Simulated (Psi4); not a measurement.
# CuSH (SMILES [SH][Cu]): BP86/pcseg-2 (sweep point 3)

Aim: the vertical electron affinity of CuSH at BP86/pcseg-2 (sweep point 3), from 2 runs. 

The results are computed with Psi4 1.11.

2 further runs of the same task are left out: 2 that didn't finish.

## 1. Starting point

CuSH has 3 atoms, charge 0, and is taken as a singlet. SMILES: `[SH][Cu]`. The shape is that of a PBE0-D4/def2-TZVP optimisation.

Bond lengths: S1–Cu2 2.117 Å, S1–H3 1.346 Å. Angles: Cu2–S1–H3 93.6°.

## 2. A single-point energy at BP86/pcseg-2 (sweep point 3)

cuhs.inp reads:

```
memory 1600 MB

molecule geom {
  0 1
  S     -0.511900     0.570500    -0.230300
  Cu     1.309500     0.076500     0.729600
  H     -0.808400    -0.711800    -0.512600
  symmetry c1
}

set puream true
set scf_type pk
set dft_radial_points 99
set dft_spherical_points 590

energy("bp86/pcseg-2")
```

Run with:

```console
psi4 cuhs.inp cuhs.out -n 1
```

cuhs.out:

```text
[...]
  Running in c1 symmetry.
[...]
  Nuclear repulsion =  128.208874366205379
[...]
  Multiplicity = 1
[...]
  Nalpha       = 23
  Nbeta        = 23
[...]
    Number of basis functions: 104
[...]
   @RKS iter   1: -2036.50876813163654    1.02281e+00   3.57279e-02 ADIIS/DIIS
[...]
   @RKS iter  12: -2039.70919617512936   -2.40798e-07   7.67869e-07 DIIS
[...]
    Orbital Energies [Eh]
    ---------------------
    Doubly Occupied:
       1A   -321.561215     2A    -88.065166     3A    -38.267103
       4A    -33.554689     5A    -33.552663     6A    -33.551538
       7A     -7.657043     8A     -5.677279     9A     -5.675021
      10A     -5.668958    11A     -4.122128    12A     -2.664500
      13A     -2.656518    14A     -2.654201    15A     -0.631236
      16A     -0.352867    17A     -0.286138    18A     -0.254509
      19A     -0.235034    20A     -0.230422    21A     -0.230214
      22A     -0.219160    23A     -0.192694
[...]
  @RKS Final Energy: -2039.70919617512936
   => Energetics <=
    Nuclear Repulsion Energy =            128.2088743662053787
    One-Electron Energy =               -3094.0329967036709604
    Two-Electron Energy =                1019.6686128732419547
    DFT Exchange-Correlation Energy =     -93.5536867109056800
    Empirical Dispersion Energy =           0.0000000000000000
    VV10 Nonlocal Energy =                  0.0000000000000000
    Total Energy =                      -2039.7091961751293638
[...]
 Multipole Moments:
 ------------------------------------------------------------------------------------
     Multipole            Electronic (a.u.)      Nuclear  (a.u.)        Total (a.u.)
 ------------------------------------------------------------------------------------
 L = 1.  Multiply by 2.5417464519 to convert [e a0] to [Debye]
 Dipole X            :          6.2596262           -4.9853963            1.2742299
 Dipole Y            :         -0.4320630           -0.1487443           -0.5808073
 Dipole Z            :          0.0000000            0.0000000            0.0000000
 Magnitude           :                                                    1.4003567
[...]
```

Run time: 9.3 s. Hardware: 1 thread of Intel Xeon Platinum 8375C at 2.90GHz (Ice Lake), shared host; peak memory 0.69 GiB.

## 3. The doublet anion

cuhs.inp reads:

```
memory 1600 MB

molecule molecule1 {
  -1 2
  S     -0.511900     0.570500    -0.230300
  Cu     1.309500     0.076500     0.729600
  H     -0.808400    -0.711800    -0.512600
  units angstrom
  symmetry c1
}

set {
  reference uks
  puream true
  scf_type pk
  dft_radial_points 99
  dft_spherical_points 590
  maxiter 150
}

energy('bp86/pcseg-2')
print_variables()
```

Run with:

```console
psi4 -n 1 cuhs.inp cuhs.out
```

cuhs.out:

```text
[...]
  Running in c1 symmetry.
[...]
  Nuclear repulsion =  128.208874366205379
[...]
  Multiplicity = 2
[...]
  Nalpha       = 24
  Nbeta        = 23
[...]
    Number of basis functions: 104
[...]
   @UKS iter   1: -2036.18620129979513    1.34537e+00   3.67350e-02 ADIIS/DIIS
[...]
   @UKS iter  14: -2039.73831895854119   -6.34850e-09   1.71066e-07 DIIS
[...]
   @S^2 Observed:                7.525174846E-01
[...]
    Orbital Energies [Eh]
    ---------------------
    Alpha Occupied:
       1A   -321.317015     2A    -87.851793     3A    -38.027993
       4A    -33.316150     5A    -33.312542     6A    -33.311023
       7A     -7.445174     8A     -5.466147     9A     -5.461289
      10A     -5.458247    11A     -3.881218    12A     -2.422918
      13A     -2.415763    14A     -2.412885    15A     -0.428827
      16A     -0.153312    17A     -0.075099    18A     -0.034270
      19A      0.004585    20A      0.006891    21A      0.009966
      22A      0.010746    23A      0.024555    24A      0.072172
    Alpha Virtual:
      25A      0.175139    26A      0.228616    27A      0.256794
[...]
  @UKS Final Energy: -2039.73831895854119
   => Energetics <=
    Nuclear Repulsion Energy =            128.2088743662053787
    One-Electron Energy =               -3104.5536714026784466
    Two-Electron Energy =                1030.3533293559110007
    DFT Exchange-Correlation Energy =     -93.7468512779789336
    Empirical Dispersion Energy =           0.0000000000000000
    VV10 Nonlocal Energy =                  0.0000000000000000
    Total Energy =                      -2039.7383189585411856
[...]
 Multipole Moments:
 ------------------------------------------------------------------------------------
     Multipole            Electronic (a.u.)      Nuclear  (a.u.)        Total (a.u.)
 ------------------------------------------------------------------------------------
 L = 1.  Multiply by 2.5417464519 to convert [e a0] to [Debye]
 Dipole X            :          5.3021860           -4.9853963            0.3167897
 Dipole Y            :         -0.1763670           -0.1487443           -0.3251113
 Dipole Z            :         -0.0000000            0.0000000           -0.0000000
 Magnitude           :                                                    0.4539307
[...]
```

Run time: 14 s. Hardware: 1 thread of Intel Xeon Platinum 8375C at 2.90GHz (Ice Lake), shared host; peak memory 0.69 GiB.

## 4. Outcome

Level: BP86/pcseg-2 (sweep point 3).

| quantity | value |
| --- | --- |
| singlet CuSH: total energy | -2039.70920 Eh |
| singlet CuSH: dipole moment | 3.56 D |
| singlet CuSH: HOMO energy | -5.24 eV |
| singlet CuSH: LUMO energy | -3.43 eV |
| singlet CuSH: HOMO–LUMO gap | 1.81 eV |
| doublet anion: total energy | -2039.73832 Eh |
| doublet anion: HOMO energy (highest over α and β) | 1.96 eV |
| doublet anion: LUMO energy (lowest over α and β) | 2.92 eV |
| doublet anion: ⟨S²⟩ | 0.753 |
| vertical electron affinity (to the doublet anion) | 0.792 eV |

**Reading.** At fixed nuclei the extra electron is bound by 0.79 eV (18.3 kcal/mol). The basis has no diffuse functions, so the error can be as large as this value. The HOMO (doublet anion) lies at positive energy, 1.96 eV, as semi-local functionals often give for anions; only total energies tell whether the electron is bound.
